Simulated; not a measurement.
# ZnSb2: properties of a relaxed candidate, part 3 of 3

This session takes a relaxed cell of ZnSb2 and sets out to see whether it has a gap, which orbitals make up the states near it and how charge is shared, tighten the relaxation and test it by its phonons.

DFT PBE+D3(BJ), scalar-relativistic, plane waves, PAW.

## (6) Phonons on a q mesh

input.yaml

```yaml
crystal:
  lattice:
    - [4.0841590335, 0.0, 0.0]
    - [-2.0420795167, 3.5369854761, 0.0]
    - [0.0, 0.0, 4.9838362568]
  atoms:
    - { symbol: Zn, position: [0.0, 0.0, 0.0] }
    - { symbol: Sb, position: [0.3333333333, 0.6666666667, 0.6916181078] }
    - { symbol: Sb, position: [0.6666666667, 0.3333333333, 0.3083818922] }
basis:
  ecutwfc: 420
kpoints:
  mp_grid: { grid: [12, 12, 10] }
hamiltonian:
  xc: pbe
  dispersion: d3bj
scf:
  occupations: { method: fermi_dirac, width: 0.15 }
output:
  eigenvalues: true
phonons:
  method: dfpt
  eigenvectors: true
  qmesh: [2, 2, 2]
  temperatures: { t_max: 1000, t_step: 100 }
  qpath:
    path:
      - [[0.0, 0.0, 0.0], [0.5, 0.0, 0.0], [0.33333333, 0.33333333, 0.0], [0.0, 0.0, 0.0], [0.0, 0.0, 0.5], [0.5, 0.0, 0.5], [0.33333333, 0.33333333, 0.5], [0.0, 0.0, 0.5]]
      - [[0.5, 0.0, 0.5], [0.5, 0.0, 0.0]]
      - [[0.33333333, 0.33333333, 0.5], [0.33333333, 0.33333333, 0.0]]
    npoints: 8
```

Launch:

```console
dft run input.yaml --threads 1 --pin off --max-ram 2560MiB --backend cpu --events-out ev --progress --plain --runs-dir out
```

Log:

```text
Warning: phonons: the dynamical matrix that this run interpolates holds no multipole term above the dipole-dipole one, and a site of this crystal is no centre of inversion, so its interpolated transverse optical and acoustic branches and sound speeds can stay off near Gamma, and the density of states and the thermodynamics with them. What a run solves at a wave vector of phonons.qpoints, Gamma apart, where the deck admits one, is free of this, and under fd what a larger phonons.supercell samples
Warning: RAYON_NUM_THREADS=1 ignored (pool sized by the plan → 1); use --threads N
band count auto-derived: 27 (N_el = 42.0; filled up to band 21; 26 by the electrons, moments and atoms)
Engine: dft, x86_64-unknown-linux-gnu
Pseudopotentials: kind: paw
Pseudopotential: Zn, paw, valence charge 12, recommended cutoff 420 eV (normal), Zn.paw
Pseudopotential: Sb, paw, valence charge 15, recommended cutoff 420 eV (normal), Sb.paw
Functional definition: PBE
  parameter kappa = 0.804
  parameter beta = 0.06672455060314922
  exchange = pbe_x(kappa = kappa, mu = beta*pi^2/3)
  correlation = pbe_c(beta = beta)
Crystal: 3 atoms, lattice volume = 71.995 Å³
Basis set: ecut = 420 eV, 1385 PW (Γ), exchange–correlation on 60×60×72 points (8 copies of the dense FFT grid, shifted against one another)
Bands: 27, of which v1, the nominal top of the filled ones, is band 21 counted from 1 (20 counted from 0)
Symmetry: 12 space group operations
k-points: 162 of 1440
Non-local potential: Zn, projectors of the file, l = 0: 2, l = 1: 2, l = 2: 3, l = 3: 1
Non-local potential: Sb, projectors of the file, l = 0: 2, l = 1: 2, l = 2: 2, l = 3: 2
PAW form: soft (Blöchl's): semilocal exchange-correlation on the pseudo side does not see the compensation charge
PAW one-centre angular grid: Zn, 590 points (default); XC on 64 Gauss nodes
PAW one-centre angular grid: Sb, 590 points (default); XC on 64 Gauss nodes
Initial density: superposition of atomic densities (neutral atoms: chi_scale 0, normalization atom), corrected by the library's trained network
Initial wavefunctions: pseudopotential atomic-orbital guess
Functional: x = pbe(κ = 0.804, μ = 0.2195149727645171), c = pbe(β = 0.06672455060314922)
SCF iter   1: F=—  HF=-16289.161240 eV  |F-HF|=—  |Δ(HF+E_count)|=         —  Δρ=1.38e-3  dr2=1.26e-3  ethr=1.77e-3  ⟨swp⟩=7.0  Hψ=21296  notcnv=0
preconditioner: auto → Kerker (q_TF=auto, 2.494 Å⁻¹)  [metal: Δε(μ)=0.019 eV  Ē_g=10.317 eV  σ=0.150 eV  W_gap=0.03  n_scr=20 (ndim 8)  ℏωp=20.5 eV  f_vac=0.000  D(μ)=1.33/eV (n_scr^D=8)]
SCF iter   2: F=—  HF=-16289.160369 eV  |F-HF|=—  |Δ(HF+E_count)|=   8.71e-4  Δρ=8.40e-4  dr2=8.57e-4  ethr=2.99e-6  ⟨swp⟩=2.0  Hψ=9034  notcnv=0
SCF iter   3: F=—  HF=-16289.160337 eV  |F-HF|=—  |Δ(HF+E_count)|=   3.19e-5  Δρ=4.28e-4  dr2=1.91e-4  ethr=2.04e-6  ⟨swp⟩=2.9  Hψ=7834  notcnv=0
SCF iter   4: F=—  HF=-16289.160351 eV  |F-HF|=—  |Δ(HF+E_count)|=   1.44e-5  Δρ=2.02e-4  dr2=1.51e-5  ethr=4.56e-7  ⟨swp⟩=2.0  Hψ=6223  notcnv=0
SCF iter   5: F=—  HF=-16289.160352 eV  |F-HF|=—  |Δ(HF+E_count)|=   9.36e-7  Δρ=1.52e-4  dr2=1.26e-5  ethr=3.59e-8  ⟨swp⟩=2.1  Hψ=7871  notcnv=0
SCF iter   6: F=—  HF=-16289.160347 eV  |F-HF|=—  |Δ(HF+E_count)|=   5.47e-6  Δρ=4.22e-5  dr2=1.63e-6  ethr=3.00e-8  ⟨swp⟩=2.0  Hψ=5308  notcnv=0
SCF iter   7: F=—  HF=-16289.160346 eV  |F-HF|=—  |Δ(HF+E_count)|=   7.65e-7  Δρ=1.20e-5  dr2=1.23e-7  ethr=3.89e-9  ⟨swp⟩=3.0  Hψ=8145  notcnv=0
SCF iter   8: F=—  HF=-16289.160346 eV  |F-HF|=—  |Δ(HF+E_count)|=   1.10e-8  Δρ=3.36e-6  dr2=9.97e-9  ethr=2.94e-10  ⟨swp⟩=2.7  Hψ=7919  notcnv=0
SCF iter   9: F=—  HF=-16289.160346 eV  |F-HF|=—  |Δ(HF+E_count)|=   1.17e-9  Δρ=4.10e-7  dr2=1.86e-10  ethr=2.37e-11  ⟨swp⟩=2.0  Hψ=6086  notcnv=0
SCF iter  10: F=—  HF=-16289.160346 eV  |F-HF|=—  |Δ(HF+E_count)|=  1.20e-10  Δρ=2.14e-7  dr2=4.59e-11  ethr=1.00e-12  ⟨swp⟩=2.0  Hψ=5715  notcnv=0
SCF iter  11: F=-16289.160346 eV  HF=-16289.160346 eV  |F-HF|=5.46e-12  |Δ(HF+E_count)|=  9.09e-12  Δρ=5.82e-8  dr2=3.63e-12  ethr=1.00e-12  ⟨swp⟩=4.9  Hψ=18617  notcnv=0
SCF 1 converged in 11 iterations: F = -16289.160346 eV  dr2 = 3.63e-12
Initial density: read from a saved state, or passed on in memory by an earlier SCF of this step, an earlier step, the calling program or the single point that the run made first
iter 1 solved again at ethr=4.43e-7 eV; its pass at ethr=3.10e-3 eV (dr2=1.86e-4 eV) is discarded
SCF iter   1: F=—  HF=-16289.160346 eV  |F-HF|=—  |Δ(HF+E_count)|=         —  Δρ=1.70e-6  dr2=2.04e-9  ethr=4.43e-7  ⟨swp⟩=2.9  Hψ=31032  notcnv=0
eigensolver tolerance schedule: the retry pair's looser diagonalisation over-reported the residual by 91316.30 of it (diagonalisation noise at an unbounded share of the residual, at the tolerance the schedule requests for it); recorded, not acted on — ethr = c·dr2/N_el stays at c = 1.0e-1
preconditioner: auto → Kerker (q_TF=auto, 2.494 Å⁻¹)  [metal: Δε(μ)=0.018 eV  Ē_g=10.312 eV  σ=0.150 eV  W_gap=0.03  n_scr=20 (ndim 8)  ℏωp=20.5 eV  f_vac=0.000  D(μ)=1.32/eV (n_scr^D=8)]
SCF iter   2: F=—  HF=-16289.160346 eV  |F-HF|=—  |Δ(HF+E_count)|=   1.21e-7  Δρ=6.66e-7  dr2=2.30e-10  ethr=4.85e-12  ⟨swp⟩=3.9  Hψ=12635  notcnv=0
SCF iter   3: F=—  HF=-16289.160346 eV  |F-HF|=—  |Δ(HF+E_count)|=  3.09e-11  Δρ=4.65e-7  dr2=1.27e-10  ethr=1.00e-12  ⟨swp⟩=1.0  Hψ=4374  notcnv=0
SCF iter   4: F=—  HF=-16289.160346 eV  |F-HF|=—  |Δ(HF+E_count)|=  2.73e-11  Δρ=2.87e-7  dr2=5.83e-11  ethr=1.00e-12  ⟨swp⟩=1.0  Hψ=4374  notcnv=0
SCF iter   5: F=—  HF=-16289.160346 eV  |F-HF|=—  |Δ(HF+E_count)|=    0.00e0  Δρ=2.25e-7  dr2=3.33e-11  ethr=1.00e-12  ⟨swp⟩=1.0  Hψ=4374  notcnv=0
SCF iter   6: F=—  HF=-16289.160346 eV  |F-HF|=—  |Δ(HF+E_count)|=  1.09e-11  Δρ=1.16e-7  dr2=1.03e-11  ethr=1.00e-12  ⟨swp⟩=1.0  Hψ=4374  notcnv=0
SCF iter   7: F=-16289.160346 eV  HF=-16289.160346 eV  |F-HF|=3.64e-12  |Δ(HF+E_count)|=  7.28e-12  Δρ=6.48e-8  dr2=2.96e-12  ethr=1.00e-12  ⟨swp⟩=2.0  Hψ=6917  notcnv=0
SCF 2 converged in 7 iterations: F = -16289.160346 eV  dr2 = 2.96e-12
phonons: the bands overlap, so this run is a metal and interpolates without the dipole-dipole term. If the crystal is really an insulator or semiconductor, its LO-TO splitting is missing
NSCF: frozen V_eff on 162 k-points
WARN: eigensolver did not converge in 2 slots of this pass, the one above among them; of largest residual over every band (k=137): 1 band(s) unlocked (lowest unlocked band 26, counted from 0; max residual 2.45e-6 eV among the unlocked bands, 2.45e-6 eV over every band); of lowest unlocked band (k=52): band 26
NSCF: frozen V_eff on 398 k-points
DFPT response loops at q = (0, 0, 0) (fractional): preconditioner auto → Kerker (q_TF=auto, 2.494 Å⁻¹) (partly filled bands, converged f_vac=0.000); β = 1.00, the filter's whole step (`scf.mixing.beta` (0.50) is not read by the response loops under this deck's `scf.mixing.preconditioner`; to damp them name `kerker` or `kerker_dos`, under which they read `scf.mixing.beta`, and type it under 1.00, their step now; both keys bind the ground state too); Broyden in place of MSR1
NSCF: frozen V_eff on 796 k-points
DFPT response loops at q = (0, 0, -0.5) (fractional): mixed as the last ones told, above
phonons.qmesh, q = [0.0000, 0.0000, -0.5000]: its response loops start from zero, take more passes and end by a threshold: the memory limit or budget leaves too little room for the subspace of the ground state's own states beside the solves, or none could be made (phonons.method)
NSCF: frozen V_eff on 796 k-points
DFPT response loops at q = (0, -0.5, 0) (fractional): mixed as the last ones told, above
phonons.qmesh, q = [0.0000, -0.5000, 0.0000]: its response loops start from zero, take more passes and end by a threshold: the memory limit or budget leaves too little room for the subspace of the ground state's own states beside the solves, or none could be made (phonons.method)
```

Run time: 25 min. Hardware: 1 thread of Intel Xeon at 2.50GHz (Skylake/Cascade Lake), shared host.

The run hit its time limit, so its numbers aren't used.

## (7) Zone-centre modes

input.yaml, as its differences from that of step 6:

```diff
@@ -23,9 +23 @@
   eigenvectors: true
-  qmesh: [2, 2, 2]
-  temperatures: { t_max: 1000, t_step: 100 }
-  qpath:
-    path:
-      - [[0.0, 0.0, 0.0], [0.5, 0.0, 0.0], [0.33333333, 0.33333333, 0.0], [0.0, 0.0, 0.0], [0.0, 0.0, 0.5], [0.5, 0.0, 0.5], [0.33333333, 0.33333333, 0.5], [0.0, 0.0, 0.5]]
-      - [[0.5, 0.0, 0.5], [0.5, 0.0, 0.0]]
-      - [[0.33333333, 0.33333333, 0.5], [0.33333333, 0.33333333, 0.0]]
-    npoints: 8
```

Launch:

```console
dft run input.yaml --threads 1 --pin off --max-ram 2560MiB --backend cpu --events-out ev --progress --plain --runs-dir out
```

Log:

```text
Warning: RAYON_NUM_THREADS=1 ignored (pool sized by the plan → 1); use --threads N
band count auto-derived: 27 (N_el = 42.0; filled up to band 21; 26 by the electrons, moments and atoms)
[... 9 set-up lines as earlier in the session ...]
Crystal: 3 atoms, lattice volume = 71.995 Å³
Basis set: ecut = 420 eV, 1385 PW (Γ), exchange–correlation on 60×60×72 points (8 copies of the dense FFT grid, shifted against one another)
Bands: 27, of which v1, the nominal top of the filled ones, is band 21 counted from 1 (20 counted from 0)
[... 1 set-up line as earlier in the session ...]
k-points: 398 of 1440 (irreducible under 2 space group operations, time reversal used)
[... 8 set-up lines as earlier in the session ...]
SCF iter   1: F=—  HF=-16289.161239 eV  |F-HF|=—  |Δ(HF+E_count)|=         —  Δρ=1.38e-3  dr2=1.25e-3  ethr=1.77e-3  ⟨swp⟩=7.0  Hψ=52314  notcnv=0
preconditioner: auto → Kerker (q_TF=auto, 2.494 Å⁻¹)  [metal: Δε(μ)=0.019 eV  Ē_g=10.317 eV  σ=0.150 eV  W_gap=0.03  n_scr=20 (ndim 8)  ℏωp=20.5 eV  f_vac=0.000  D(μ)=1.33/eV (n_scr^D=8)]
SCF iter   2: F=—  HF=-16289.160371 eV  |F-HF|=—  |Δ(HF+E_count)|=   8.68e-4  Δρ=8.41e-4  dr2=8.58e-4  ethr=2.98e-6  ⟨swp⟩=2.0  Hψ=22202  notcnv=0
SCF iter   3: F=—  HF=-16289.160338 eV  |F-HF|=—  |Δ(HF+E_count)|=   3.30e-5  Δρ=4.29e-4  dr2=1.94e-4  ethr=2.04e-6  ⟨swp⟩=2.8  Hψ=19287  notcnv=0
SCF iter   4: F=—  HF=-16289.160352 eV  |F-HF|=—  |Δ(HF+E_count)|=   1.44e-5  Δρ=1.99e-4  dr2=1.48e-5  ethr=4.62e-7  ⟨swp⟩=2.0  Hψ=15368  notcnv=0
SCF iter   5: F=—  HF=-16289.160353 eV  |F-HF|=—  |Δ(HF+E_count)|=   3.13e-7  Δρ=1.53e-4  dr2=1.27e-5  ethr=3.52e-8  ⟨swp⟩=2.0  Hψ=19220  notcnv=0
SCF iter   6: F=—  HF=-16289.160347 eV  |F-HF|=—  |Δ(HF+E_count)|=   5.28e-6  Δρ=4.06e-5  dr2=1.54e-6  ethr=3.02e-8  ⟨swp⟩=2.0  Hψ=13127  notcnv=0
SCF iter   7: F=—  HF=-16289.160346 eV  |F-HF|=—  |Δ(HF+E_count)|=   1.18e-6  Δρ=1.13e-5  dr2=1.12e-7  ethr=3.67e-9  ⟨swp⟩=3.0  Hψ=19889  notcnv=0
SCF iter   8: F=—  HF=-16289.160346 eV  |F-HF|=—  |Δ(HF+E_count)|=   1.46e-8  Δρ=3.25e-6  dr2=9.07e-9  ethr=2.67e-10  ⟨swp⟩=2.6  Hψ=19171  notcnv=0
SCF iter   9: F=—  HF=-16289.160346 eV  |F-HF|=—  |Δ(HF+E_count)|=   1.42e-9  Δρ=3.99e-7  dr2=1.76e-10  ethr=2.16e-11  ⟨swp⟩=2.0  Hψ=14834  notcnv=0
SCF iter  10: F=—  HF=-16289.160346 eV  |F-HF|=—  |Δ(HF+E_count)|=  1.16e-10  Δρ=2.14e-7  dr2=4.70e-11  ethr=1.00e-12  ⟨swp⟩=2.0  Hψ=13656  notcnv=0
SCF iter  11: F=-16289.160346 eV  HF=-16289.160346 eV  |F-HF|=7.28e-12  |Δ(HF+E_count)|=  7.28e-12  Δρ=5.92e-8  dr2=3.85e-12  ethr=1.00e-12  ⟨swp⟩=4.9  Hψ=45870  notcnv=0
SCF 1 converged in 11 iterations: F = -16289.160346 eV  dr2 = 3.85e-12
DFPT response loops at Γ: preconditioner auto → Kerker (q_TF=auto, 2.494 Å⁻¹) (partly filled bands, converged f_vac=0.000); β = 1.00, the filter's whole step (`scf.mixing.beta` (0.50) is not read by the response loops under this deck's `scf.mixing.preconditioner`; to damp them name `kerker` or `kerker_dos`, under which they read `scf.mixing.beta`, and type it under 1.00, their step now; both keys bind the ground state too); Broyden in place of MSR1
the response loops of the zone centre start from zero, take more passes and end by a threshold: the memory limit or budget leaves too little room for the subspace of the ground state's own states beside the solves, or none could be made (phonons.method)
```

It took 8.3 min on 1 thread of Intel Xeon at 2.50GHz (Skylake/Cascade Lake), shared host.

Time ran out before the run ended; nothing from it is used below.

## (8) What came out

What follows sums up all 3 parts.

```
                 quantity                 value
                      gap          none (metal)
states at the Fermi level  1.10 per eV per cell
            Bader charges  Zn +0.11, Sb -0.06 e
```

In words: There is no gap at this level. Of the projected weight within 0.25 eV of the Fermi level, the largest part is Sb 5p (84 %). Bader charges reach 0.1 e, so charge transfer in this metal is small. Spin-orbit coupling is left out, which matters for the bands of Sb.
